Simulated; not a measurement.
# Li19Mg8, Li37Mg16 defect cell: relaxing cell and atoms and relaxing the atoms, part 3 of 4

Aim: for Li19Mg8, Li37Mg16 defect cell, 5 runs in a chain (relaxing cell and atoms and relaxing the atoms).

DFT PBE, scalar-relativistic, plane waves, PAW. Earlier steps stand in the parts before.

## (5) Relaxing the atoms

It takes the final geometry of step 2: 1 atom is removed.

The input, input.yaml:

```yaml
crystal:
  lattice:
    - [10.3289614028, 0.0, 0.0]
    - [0.0, 10.3289614028, 0.0]
    - [0.0, 0.0, 10.3289614028]
  atoms:
    - { symbol: Li, position: [-0.0013099581, -0.0056605088, -0.0013378509] }
    - { symbol: Li, position: [-0.0045639464, -0.0040407072, 0.3292200501] }
    - { symbol: Li, position: [-0.0009952127, 0.0051609013, 0.6723582986] }
    - { symbol: Li, position: [0.0039217068, 0.3336771487, -0.0046364328] }
    - { symbol: Mg, position: [-0.0065507958, 0.3386072108, 0.3404629536] }
    - { symbol: Mg, position: [0.0038723764, 0.3317966562, 0.6648995562] }
    - { symbol: Mg, position: [0.0119418581, 0.674231767, 0.0016446951] }
    - { symbol: Mg, position: [0.0035730799, 0.6664036609, 0.3324618462] }
    - { symbol: Li, position: [0.0078097778, 0.6633827669, 0.6655110463] }
    - { symbol: Li, position: [0.3321105618, -0.0082444196, -0.0022417139] }
    - { symbol: Li, position: [0.3364753076, -0.0106585635, 0.3330216054] }
    - { symbol: Li, position: [0.3359881675, -0.0002810443, 0.6694431661] }
    - { symbol: Li, position: [0.3341958642, 0.3421594201, -0.0083557285] }
    - { symbol: Li, position: [0.3324479816, 0.3401398927, 0.3345679945] }
    - { symbol: Mg, position: [0.3290196896, 0.3330448419, 0.6764874971] }
    - { symbol: Mg, position: [0.3323964439, 0.6648473698, 0.0009916633] }
    - { symbol: Mg, position: [0.3307390392, 0.6711509288, 0.3272066378] }
    - { symbol: Mg, position: [0.3296521323, 0.6677374388, 0.6721580052] }
    - { symbol: Li, position: [0.6693682579, 0.0006064496, -0.0012179447] }
    - { symbol: Li, position: [0.6679468837, 0.0009748267, 0.3341465727] }
    - { symbol: Li, position: [0.6654549754, 0.0022254992, 0.6675929738] }
    - { symbol: Li, position: [0.6617818265, 0.3285087818, 0.0012534634] }
    - { symbol: Mg, position: [0.6739544958, 0.3264524334, 0.3366556408] }
    - { symbol: Li, position: [0.6668967621, 0.3236940156, 0.6626282843] }
    - { symbol: Li, position: [0.6569551562, 0.6714194326, 0.0033240133] }
    - { symbol: Mg, position: [0.6665975221, 0.6728019111, 0.3320938601] }
    - { symbol: Li, position: [0.6609235608, 0.6742604701, 0.6640097914] }
    - { symbol: Mg, position: [0.1721419828, 0.1653154665, 0.1662803828] }
    - { symbol: Mg, position: [0.171001222, 0.1559874929, 0.492061441] }
    - { symbol: Li, position: [0.1677160007, 0.1625056295, 0.8407785392] }
    - { symbol: Li, position: [0.1641049461, 0.4904922966, 0.1651782378] }
    - { symbol: Li, position: [0.1732588218, 0.4990878025, 0.4992032797] }
    - { symbol: Li, position: [0.1606903962, 0.5003296495, 0.8347011475] }
    - { symbol: Li, position: [0.1672813648, 0.8439627371, 0.1679171845] }
    - { symbol: Li, position: [0.164589052, 0.8410091502, 0.5018585523] }
    - { symbol: Li, position: [0.1665091762, 0.8378584263, 0.8304208069] }
    - { symbol: Mg, position: [0.4910539628, 0.1645653652, 0.1637465555] }
    - { symbol: Li, position: [0.4903449724, 0.1687285981, 0.4945749544] }
    - { symbol: Li, position: [0.4983072704, 0.1643369317, 0.8417488852] }
    - { symbol: Li, position: [0.5039461623, 0.4923567755, 0.1692056992] }
    - { symbol: Mg, position: [0.5018456642, 0.4986443546, 0.5032393262] }
    - { symbol: Li, position: [0.510910065, 0.4997031783, 0.8280327362] }
    - { symbol: Li, position: [0.5007706466, 0.8421569887, 0.1645174414] }
    - { symbol: Li, position: [0.4988734299, 0.8323795878, 0.5020718734] }
    - { symbol: Li, position: [0.5006670309, 0.8356742011, 0.8341349209] }
    - { symbol: Li, position: [0.8376938086, 0.1686723423, 0.1615274748] }
    - { symbol: Li, position: [0.8399134858, 0.1585690504, 0.5024423436] }
    - { symbol: Li, position: [0.833157222, 0.1711800752, 0.8361287371] }
    - { symbol: Mg, position: [0.8297902262, 0.4991411827, 0.1525380097] }
    - { symbol: Li, position: [0.8260207814, 0.5059375355, 0.5101789887] }
    - { symbol: Mg, position: [0.8265633772, 0.5032042857, 0.8347523254] }
    - { symbol: Li, position: [0.832639263, 0.8314420994, 0.1634477691] }
    - { symbol: Li, position: [0.8327710538, 0.8273324392, 0.8308299529] }
scf:
  occupations: { method: methfessel_paxton, width: 0.1 }
output:
  forces: true
  stress: false
  eigenvalues: true
hamiltonian:
  xc: pbe
kpoints:
  mp_grid: { grid: [4, 4, 4] }
relax:
  f_tol: 0.01
  adjacent_minimum: "off"
```

The run is started by

```sh
$ dft run input.yaml --threads 4 --pin off --max-ram 14336MiB --backend cpu --events-out ev --progress --plain --runs-dir out
```

The log of the run:

```text
Warning: RAYON_NUM_THREADS=4 ignored (pool sized by the plan → 4); use --threads N
Engine: dft, x86_64-unknown-linux-gnu
Pseudopotentials: kind: paw
Pseudopotential: Li, paw, valence charge 3, recommended cutoff 420 eV (normal), Li.paw
Pseudopotential: Mg, paw, valence charge 10, recommended cutoff 420 eV (normal), Mg.paw
Functional definition: PBE
  parameter kappa = 0.804
  parameter beta = 0.06672455060314922
  exchange = pbe_x(kappa = kappa, mu = beta*pi^2/3)
  correlation = pbe_c(beta = beta)
Crystal: 53 atoms, lattice volume = 1101.970 Å³
Basis set: ecut = 420 eV, 21559 PW (Γ), exchange–correlation on 144×144×144 points (8 copies of the dense FFT grid, shifted against one another)
Bands: 189, of which v1, the nominal top of the filled ones, is band 136 counted from 1 (135 counted from 0)
Symmetry: 1 space group operations
Space group: P1 (ITA 1), of the structure as read, at distance tolerance 1.0e-4 Å
k-points: 36 of 64 (time reversal used)
Non-local potential: Li, projectors of the file, l = 0: 3, l = 1: 2, l = 2: 1
Non-local potential: Mg, projectors of the file, l = 0: 3, l = 1: 2, l = 2: 1
PAW form: soft (Blöchl's): semilocal exchange-correlation on the pseudo side does not see the compensation charge
PAW one-centre angular grid: Li, 110 points (default); XC on 64 Gauss nodes
PAW one-centre angular grid: Mg, 110 points (default); XC on 64 Gauss nodes
Initial density: superposition of atomic densities (neutral atoms: chi_scale 0, normalization atom), corrected by the library's trained network
Initial wavefunctions: pseudopotential atomic-orbital guess
Functional: x = pbe(κ = 0.804, μ = 0.2195149727645171), c = pbe(β = 0.06672455060314922)
SCF iter   1: F=—  HF=-38355.326489 eV  |F-HF|=—  |Δ(HF+E_count)|=         —  Δρ=1.01e-3  dr2=1.20e-1  ethr=1.77e-3  ⟨swp⟩=10.2  Hψ=36180  notcnv=0  defer=460
preconditioner: auto → Kerker (q_TF=auto, 2.160 Å⁻¹)  [metal: Δε(μ)=0.001 eV  Ē_g=4.474 eV  σ=0.100 eV  W_gap=0.00  n_scr=178 (ndim 8)  ℏωp=9.3 eV  f_vac=0.000  D(μ)=23.21/eV (n_scr^D=146)]
SCF iter   2: F=—  HF=-38355.334498 eV  |F-HF|=—  |Δ(HF+E_count)|=   8.01e-3  S|Δr|=    0.00e0  Δρ=6.14e-4  dr2=3.22e-2  ethr=4.44e-5  ⟨swp⟩=1.0  Hψ=7848  notcnv=0  defer=511
SCF iter   3: F=—  HF=-38355.330445 eV  |F-HF|=—  |Δ(HF+E_count)|=   4.05e-3  S|Δr|=    0.00e0  Δρ=2.76e-4  dr2=3.56e-3  ethr=1.19e-5  ⟨swp⟩=2.0  Hψ=6193  notcnv=0  defer=511
SCF iter   4: F=—  HF=-38355.329738 eV  |F-HF|=—  |Δ(HF+E_count)|=   7.07e-4  S|Δr|=    0.00e0  Δρ=7.17e-5  dr2=3.37e-4  ethr=1.31e-6  ⟨swp⟩=2.7  Hψ=9847  notcnv=0  defer=511
SCF iter   5: F=—  HF=-38355.329910 eV  |F-HF|=—  |Δ(HF+E_count)|=   1.71e-4  S|Δr|=    0.00e0  Δρ=4.35e-5  dr2=9.55e-5  ethr=1.24e-7  ⟨swp⟩=1.4  Hψ=5426  notcnv=0  defer=511
SCF iter   6: F=-38355.329892 eV  HF=-38355.329892 eV  |F-HF|=5.81e-7  |Δ(HF+E_count)|=   1.74e-5  S|Δr|=    0.00e0  Δρ=5.88e-6  dr2=1.36e-6  ethr=9.23e-10  ⟨swp⟩=11.9  Hψ=36453  notcnv=0
SCF 1 converged in 6 iterations: F = -38355.329892 eV  dr2 = 1.36e-6
relax step   1: F+E_penalty+E_count = -38355.32989173 eV  Δ(F+E_penalty+E_count) = +0.000e0 eV  max|allowed force component| = 8.894e-2 eV/Å  Δτ_max = 0.0000 Å  (6 SCF iters, dr2 threshold 2.50e-6 eV, accepted)
[... 12 lines left out ...]
relax step   2: F+E_penalty+E_count = -38355.38581600 eV  Δ(F+E_penalty+E_count) = -5.592e-2 eV  max|allowed force component| = 2.861e-2 eV/Å  Δτ_max = 0.1135 Å  (7 SCF iters, dr2 threshold 4.94e-7 eV, accepted)
[... 10 lines left out ...]
relax step   3: F+E_penalty+E_count = -38355.39655873 eV  Δ(F+E_penalty+E_count) = -1.074e-2 eV  max|allowed force component| = 1.597e-2 eV/Å  Δτ_max = 0.0926 Å  (8 SCF iters, accepted)
[... 8 lines left out ...]
relax step   4: F+E_penalty+E_count = -38355.39795091 eV  Δ(F+E_penalty+E_count) = -1.392e-3 eV  max|allowed force component| = 1.907e-3 eV/Å  Δτ_max = 0.0193 Å  (6 SCF iters, accepted)
SCF converged after 6 iterations
Stability not checked: this state was not tested for a lower state beside it, because cold or Methfessel-Paxton smearing, or corrected tetrahedra, fill the levels in a way that the test cannot read (fill_not_monotonic; see scf.lower_state_search)
Free energy (F): -38355.397951 eV
Harris-Foulkes:  -38355.397951 eV  (|F-HF|=2.85e-8)
Internal energy: -38355.400037 eV  (E = F + TS)
E sigma→0 (E₀):  -38355.398472 eV
Entropy (-TS):   0.002086 eV (0.039 meV/atom)
Fermi energy:    2.496250 eV
--- Per-component energies (eV) ---
  E_band       = -9404.022691
  E_kinetic    = 1982.217227
  E_local      = -36245.171700  (includes V_loc(G=0)·N_el)
  E_nonlocal   = 303.194281
  E_hartree    = 13272.621997
  E_xc         = -827.588249
  E_vxc        = -1066.590988  (∫ρ·V_xc dr)
  E_paw        = -5459.065910  (= ΣΔE_a)
  E_vpaw       = -922.905541  (= ΣTr[D̂ρ^β])
  E_aug_tail   = 0.000515  (compensation charges beyond the density's cutoff)
  E_ewald      = -11381.608198
  E_smearing   = 0.002086  (= −TS)
  E_closure    = -0.000000  (closes the sum)
  Σ components = -38355.397951   (vs F -38355.397951, Δ=0.00e0)
--- Forces (eV/Å), atoms counted from 1 ---
  atom   1  Li    -0.00003285     0.00013689    -0.00030284
  atom   2  Li    -0.00035508    -0.00049120    -0.00076790
  atom   3  Li    -0.00074665    -0.00016408     0.00016575
  atom   4  Li     0.00084901    -0.00053279    -0.00002197
  atom   5  Mg     0.00022373     0.00098662     0.00062738
  atom   6  Mg     0.00052759    -0.00082085    -0.00022869
  atom   7  Mg    -0.00066198     0.00049284     0.00033182
  atom   8  Mg     0.00084928     0.00043671    -0.00047195
  atom   9  Li    -0.00063419     0.00019991    -0.00031436
  atom  10  Li    -0.00011594     0.00071416     0.00073423
  atom  11  Li    -0.00002725     0.00070903     0.00038619
  atom  12  Li     0.00015838     0.00050799     0.00011930
  atom  13  Li    -0.00031778    -0.00088239     0.00012721
  atom  14  Li     0.00005621    -0.00047527    -0.00017889
  atom  15  Mg    -0.00051922     0.00010382     0.00070752
  atom  16  Mg     0.00017954    -0.00087081     0.00036240
  atom  17  Mg    -0.00066844    -0.00005612     0.00014866
  atom  18  Mg     0.00106819    -0.00007389    -0.00013102
  atom  19  Li     0.00035157    -0.00010414     0.00021259
  atom  20  Li     0.00040715    -0.00093639    -0.00033679
  atom  21  Li     0.00021862    -0.00065700    -0.00006786
  atom  22  Li    -0.00077983    -0.00038136     0.00028664
  atom  23  Mg    -0.00009856     0.00087250     0.00042557
  atom  24  Li    -0.00017867     0.00051549    -0.00017771
  atom  25  Li    -0.00022626    -0.00024558     0.00017804
  atom  26  Mg    -0.00043440     0.00165057     0.00064335
  atom  27  Li    -0.00064104     0.00111068    -0.00049112
  atom  28  Mg    -0.00008033     0.00020785    -0.00017819
  atom  29  Mg     0.00003760     0.00022141    -0.00025817
  atom  30  Li    -0.00029498     0.00021221    -0.00024825
  atom  31  Li     0.00078007    -0.00056130     0.00023371
  atom  32  Li     0.00084733    -0.00190756     0.00064510
  atom  33  Li     0.00074533     0.00049687     0.00099958
  atom  34  Li    -0.00009792    -0.00032435    -0.00055946
  atom  35  Li    -0.00112916    -0.00055476    -0.00044894
  atom  36  Li    -0.00027836    -0.00007868     0.00006262
  atom  37  Mg    -0.00047145     0.00057070    -0.00041788
  atom  38  Li    -0.00077106     0.00001014     0.00022410
  atom  39  Li     0.00029042    -0.00000264    -0.00091390
  atom  40  Li    -0.00028591    -0.00020069     0.00010081
  atom  41  Mg     0.00029819    -0.00112647     0.00007234
  atom  42  Li    -0.00002748     0.00104423     0.00007510
  atom  43  Li     0.00028273     0.00078325    -0.00034580
  atom  44  Li     0.00110672    -0.00115325     0.00001317
  atom  45  Li     0.00017040    -0.00024435    -0.00004334
  atom  46  Li    -0.00019938     0.00023119     0.00002644
  atom  47  Li    -0.00019767    -0.00015114     0.00001274
  atom  48  Li     0.00040134    -0.00041549    -0.00064946
  atom  49  Mg     0.00016866     0.00011981     0.00068298
  atom  50  Li    -0.00035805    -0.00007110    -0.00080486
  atom  51  Mg    -0.00031853     0.00040168     0.00004731
  atom  52  Li     0.00045583     0.00100954    -0.00044451
  atom  53  Li     0.00047555    -0.00027476     0.00017908
  max |Σ_I F_I| component: 2.79e-5 eV/Å
--- Band table (eV; the first three rows and the last of 36) ---
  k-point 0: bands = ["-73.4877", "-73.4632", "-73.3807", "-73.3658", "-73.3583", "-73.3573", "-73.3479", "-73.3432", "-73.3374", "-73.3319", "-73.3240", "-73.3214", "-73.3207", "-73.3156", "-73.3002", "-73.2678", "-44.1438", "-44.0989", "-44.0669", "-44.0610", "-44.0342", "-44.0173", "-43.9425", "-43.9248", "-43.9087", "-43.9020", "-43.9004", "-43.8890", "-43.8876", "-43.8870", "-43.8864", "-43.8830", "-43.8793", "-43.8767", "-43.8710", "-43.8657", "-43.8514", "-43.8512", "-43.8480", "-43.8442", "-43.8406", "-43.8321", "-43.8269", "-43.8241", "-43.8214", "-43.8213", "-43.8088", "-43.7927", "-43.7796", "-43.7678", "-43.7626", "-43.7538", "-43.7398", "-40.2517", "-40.2395", "-40.2355", "-40.2278", "-40.2155", "-40.2098", "-40.1380", "-40.1363", "-40.1304", "-40.1231", "-40.1192", "-40.1189", "-40.1167", "-40.1139", "-40.1131", "-40.1096", "-40.1094", "-40.1086", "-40.1066", "-40.1023", "-40.1018", "-40.1010", "-40.0954", "-40.0945", "-40.0942", "-40.0916", "-40.0909", "-40.0883", "-40.0859", "-40.0828", "-40.0808", "-40.0800", "-40.0787", "-40.0781", "-40.0765", "-40.0747", "-40.0742", "-40.0716", "-40.0710", "-40.0704", "-40.0669", "-40.0648", "-40.0546", "-40.0530", "-40.0487", "-40.0255", "-40.0203", "-40.0153", "-2.7103", "-1.7861", "-1.7532", "-1.5641", "-1.3379", "-1.1815", "-0.5815", "-0.4224", "-0.3489", "-0.3251", "-0.2360", "-0.0854", "0.0363", "0.2239", "0.2451", "0.4551", "0.5969", "0.6366", "0.7533", "1.0751", "1.2128", "1.3456", "1.3687", "1.5629", "1.6174", "1.6359", "1.7323", "2.3819", "2.4141", "2.4562", "2.4982", "2.6368", "2.6577", "2.8180", "2.8241", "2.8779", "2.9088", "2.9795", "2.9925", "3.0090", "3.0602", "3.1214", "3.2469", "3.2830", "3.3246", "4.0569", "4.1246", "4.1559", "4.2040", "4.2169", "4.2395", "4.2487", "4.2845", "4.3164", "4.3377", "4.3926", "4.3956", "4.4115", "4.4589", "4.5428", "4.5514", "4.5640", "4.6755", "4.7082", "4.7396", "4.8621", "4.9127", "5.0452", "5.0727", "5.1406", "5.2919", "5.3391", "5.3622", "6.8548", "6.9381", "6.9854", "7.0159", "7.1951", "7.3902", "7.4553", "7.4880", "7.5864", "7.6251", "7.6763", "7.7251", "7.7591", "7.8255", "7.8399"]
[... 3 lines left out ...]
--- Relaxed structure (4 steps of the walk, 4 accepted, 0 SCFs on fresh bases) ---
  F+E_penalty+E_count = -38355.39795091 eV   max|allowed force component| = 1.907e-3 eV/Å
  atoms:
    - { symbol: Li, position: [-0.0012487036208412273, -0.00533071856513689, -0.0005085672723005674] }
    - { symbol: Li, position: [-0.0136277133066581, -0.01320140525813627, 0.33920837312832647] }
    - { symbol: Li, position: [-0.009839306559672672, -0.005336988730294695, 0.6640684503973624] }
    - { symbol: Li, position: [0.003654141400954235, 0.3342020167393629, -0.004504583121172329] }
    - { symbol: Mg, position: [-0.005413224180227071, 0.33980271902818965, 0.3397842365334353] }
    - { symbol: Mg, position: [0.004261383710012648, 0.3333921677481403, 0.6661500297202284] }
    - { symbol: Mg, position: [0.014541385105878896, 0.6732385166602273, 0.003005821138894343] }
    - { symbol: Mg, position: [-0.00018561309314348506, 0.6695280794416576, 0.336227040469877] }
    - { symbol: Li, position: [0.00042439612512983955, 0.6704061594990439, 0.6592745922042018] }
    - { symbol: Li, position: [0.33250227003820404, -0.007437457877403573, -0.0024974256673939168] }
    - { symbol: Li, position: [0.3368961540848221, -0.008979021044522532, 0.3327958712007375] }
    - { symbol: Li, position: [0.33639090229278074, -0.0005661939812170053, 0.6703032448586644] }
    - { symbol: Li, position: [0.33567170421814824, 0.33929562256369444, -0.012032706968774494] }
    - { symbol: Li, position: [0.3337641352697249, 0.3390803656561407, 0.3360619380998] }
    - { symbol: Mg, position: [0.3306849587138874, 0.3327977608803008, 0.6768115217389146] }
    - { symbol: Mg, position: [0.33258049254548294, 0.6663545077470122, 0.0008868777305069688] }
    - { symbol: Mg, position: [0.3292449609001153, 0.6702558370716563, 0.32535730067191043] }
    - { symbol: Mg, position: [0.328120664615235, 0.6685138331139462, 0.6739880568810371] }
    - { symbol: Li, position: [0.6685782065810618, 0.0016623244685944393, 0.00032068250186091456] }
    - { symbol: Li, position: [0.6717047644000773, -0.0036423864406445396, 0.3388664478021399] }
    - { symbol: Li, position: [0.6724188445633063, -0.005249833263268533, 0.6592325667223391] }
    - { symbol: Li, position: [0.6605500810513647, 0.32897077059842483, 0.001030143456257995] }
    - { symbol: Mg, position: [0.6718182605949795, 0.32531627945605457, 0.33546055897995136] }
    - { symbol: Li, position: [0.6655061027924748, 0.32310820684746355, 0.664419376295961] }
    - { symbol: Li, position: [0.6548779953602232, 0.6712265530549293, 0.004898867726070887] }
    - { symbol: Mg, position: [0.6737886697962898, 0.680242646255419, 0.33781350352291895] }
    - { symbol: Li, position: [0.6736475911102475, 0.6844016996800892, 0.6543477099711502] }
    - { symbol: Mg, position: [0.1698017251469617, 0.16333146876919252, 0.16836995497757] }
    - { symbol: Mg, position: [0.16910990493215627, 0.15455616253022625, 0.4935349934612534] }
    - { symbol: Li, position: [0.1640308507721958, 0.15910133505592378, 0.8366702777786488] }
    - { symbol: Li, position: [0.1653467279711359, 0.4892267306312486, 0.1650370249886248] }
    - { symbol: Li, position: [0.17317412641602226, 0.5005291146663737, 0.5001495716914726] }
    - { symbol: Li, position: [0.1592503112620369, 0.5023661891475594, 0.8329437273312751] }
    - { symbol: Li, position: [0.16573387842834886, 0.8459444810911718, 0.17020563035005867] }
    - { symbol: Li, position: [0.17389854571666058, 0.8409854168155376, 0.5007653627471361] }
    - { symbol: Li, position: [0.16497687297056088, 0.8389699250974199, 0.83049420326811] }
    - { symbol: Mg, position: [0.49133275162707857, 0.1631594210876334, 0.16401673571318848] }
    - { symbol: Li, position: [0.49164451621947525, 0.16682334834103696, 0.49604625237876177] }
    - { symbol: Li, position: [0.5020645635888102, 0.16025558276811638, 0.838116074532297] }
    - { symbol: Li, position: [0.5047680359183473, 0.49464149259705836, 0.1707186824537406] }
    - { symbol: Mg, position: [0.5043787871781371, 0.5027391215390435, 0.5041049458598498] }
    - { symbol: Li, position: [0.5143217748552434, 0.5051176772012378, 0.8245326622812332] }
    - { symbol: Li, position: [0.5018740478841351, 0.8418773049422223, 0.16675634785395435] }
    - { symbol: Li, position: [0.4892342965863429, 0.8310333554316974, 0.5010341492586601] }
    - { symbol: Li, position: [0.5035415536670238, 0.835106630602338, 0.8328583693361885] }
    - { symbol: Li, position: [0.8385621846340524, 0.16743230956260768, 0.16302829107129815] }
    - { symbol: Li, position: [0.8392720925171124, 0.1693359929198058, 0.503310487914354] }
    - { symbol: Li, position: [0.8332589864009569, 0.16876293319023042, 0.8348884959857378] }
    - { symbol: Mg, position: [0.828618259859041, 0.5009025390182545, 0.15398951950128506] }
    - { symbol: Li, position: [0.8244192106343768, 0.4969192819688224, 0.5090390361504761] }
    - { symbol: Mg, position: [0.8257508045891334, 0.5054027320881587, 0.8350778722692113] }
    - { symbol: Li, position: [0.8321882543098287, 0.8307444724814099, 0.15572247395080008] }
    - { symbol: Li, position: [0.8312983307049691, 0.8276551422059524, 0.8436864380719099] }
```

Wall time 7.9 min (4 threads of Intel Xeon 6975P-C (Granite Rapids), shared host); peak memory 7.2 GiB.

The steps of the relaxation:

```
step  E - E(step 1) (eV/cell)  largest force component (eV/Å)
   1                   0.0000                          0.0889
   2                  -0.0559                          0.0286
   3                  -0.0667                          0.0160
   4                  -0.0681                          0.0019
```

Step 1 is the start.

## (6) Relaxing the atoms

It takes the final geometry of step 2: 1 atom is removed.

input.yaml, as its differences from that of step 5:

```diff
@@ -27,3 +27,2 @@
     - { symbol: Li, position: [0.6654549754, 0.0022254992, 0.6675929738] }
-    - { symbol: Li, position: [0.6617818265, 0.3285087818, 0.0012534634] }
     - { symbol: Mg, position: [0.6739544958, 0.3264524334, 0.3366556408] }
@@ -58,2 +57,3 @@
     - { symbol: Li, position: [0.832639263, 0.8314420994, 0.1634477691] }
+    - { symbol: Li, position: [0.8368351008, 0.8350277772, 0.5041324903] }
     - { symbol: Li, position: [0.8327710538, 0.8273324392, 0.8308299529] }
```

The run is started by

```sh
$ dft run input.yaml --threads 4 --pin off --max-ram 14336MiB --backend cpu --events-out ev --progress --plain --runs-dir out
```

The log of the run (excerpt; [...] marks lines left out):

```text
Warning: RAYON_NUM_THREADS=4 ignored (pool sized by the plan → 4); use --threads N
[...]
Pseudopotentials: kind: paw
Pseudopotential: Li, paw, valence charge 3, recommended cutoff 420 eV (normal), Li.paw
Pseudopotential: Mg, paw, valence charge 10, recommended cutoff 420 eV (normal), Mg.paw
Functional definition: PBE
[...]
Crystal: 53 atoms, lattice volume = 1101.970 Å³
[...]
    - { symbol: Mg, position: [0.8191282826508366, 0.48614212253108813, 0.1428376145957805] }
    - { symbol: Li, position: [0.8281020911992113, 0.5083124501886815, 0.5133496773871964] }
    - { symbol: Mg, position: [0.8242666278095966, 0.5012205468180086, 0.8348667900121954] }
    - { symbol: Li, position: [0.8327080738910929, 0.8330674389874878, 0.16512247438199765] }
    - { symbol: Li, position: [0.8365653335767134, 0.8335729640599036, 0.5022381179164868] }
    - { symbol: Li, position: [0.8342121916136616, 0.8264271825071817, 0.8290579986296591] }
```

Run time: 9.7 min. Hardware: 4 threads of Intel Xeon 6975P-C (Granite Rapids), shared host; peak memory 7.2 GiB.

Step by step:

| step | E - E(step 1) (eV/cell) | largest force component (eV/Å) |
| --- | --- | --- |
| 1 | 0.0000 | 0.1243 |
| 2 | -0.0821 | 0.0468 |
| 3 | -0.0949 | 0.0085 |
| 4 | -0.0949 | 0.0085 |
| 5 | -0.0956 | 0.0052 |

Step 1 is the start.

[end of part 3 of 4]
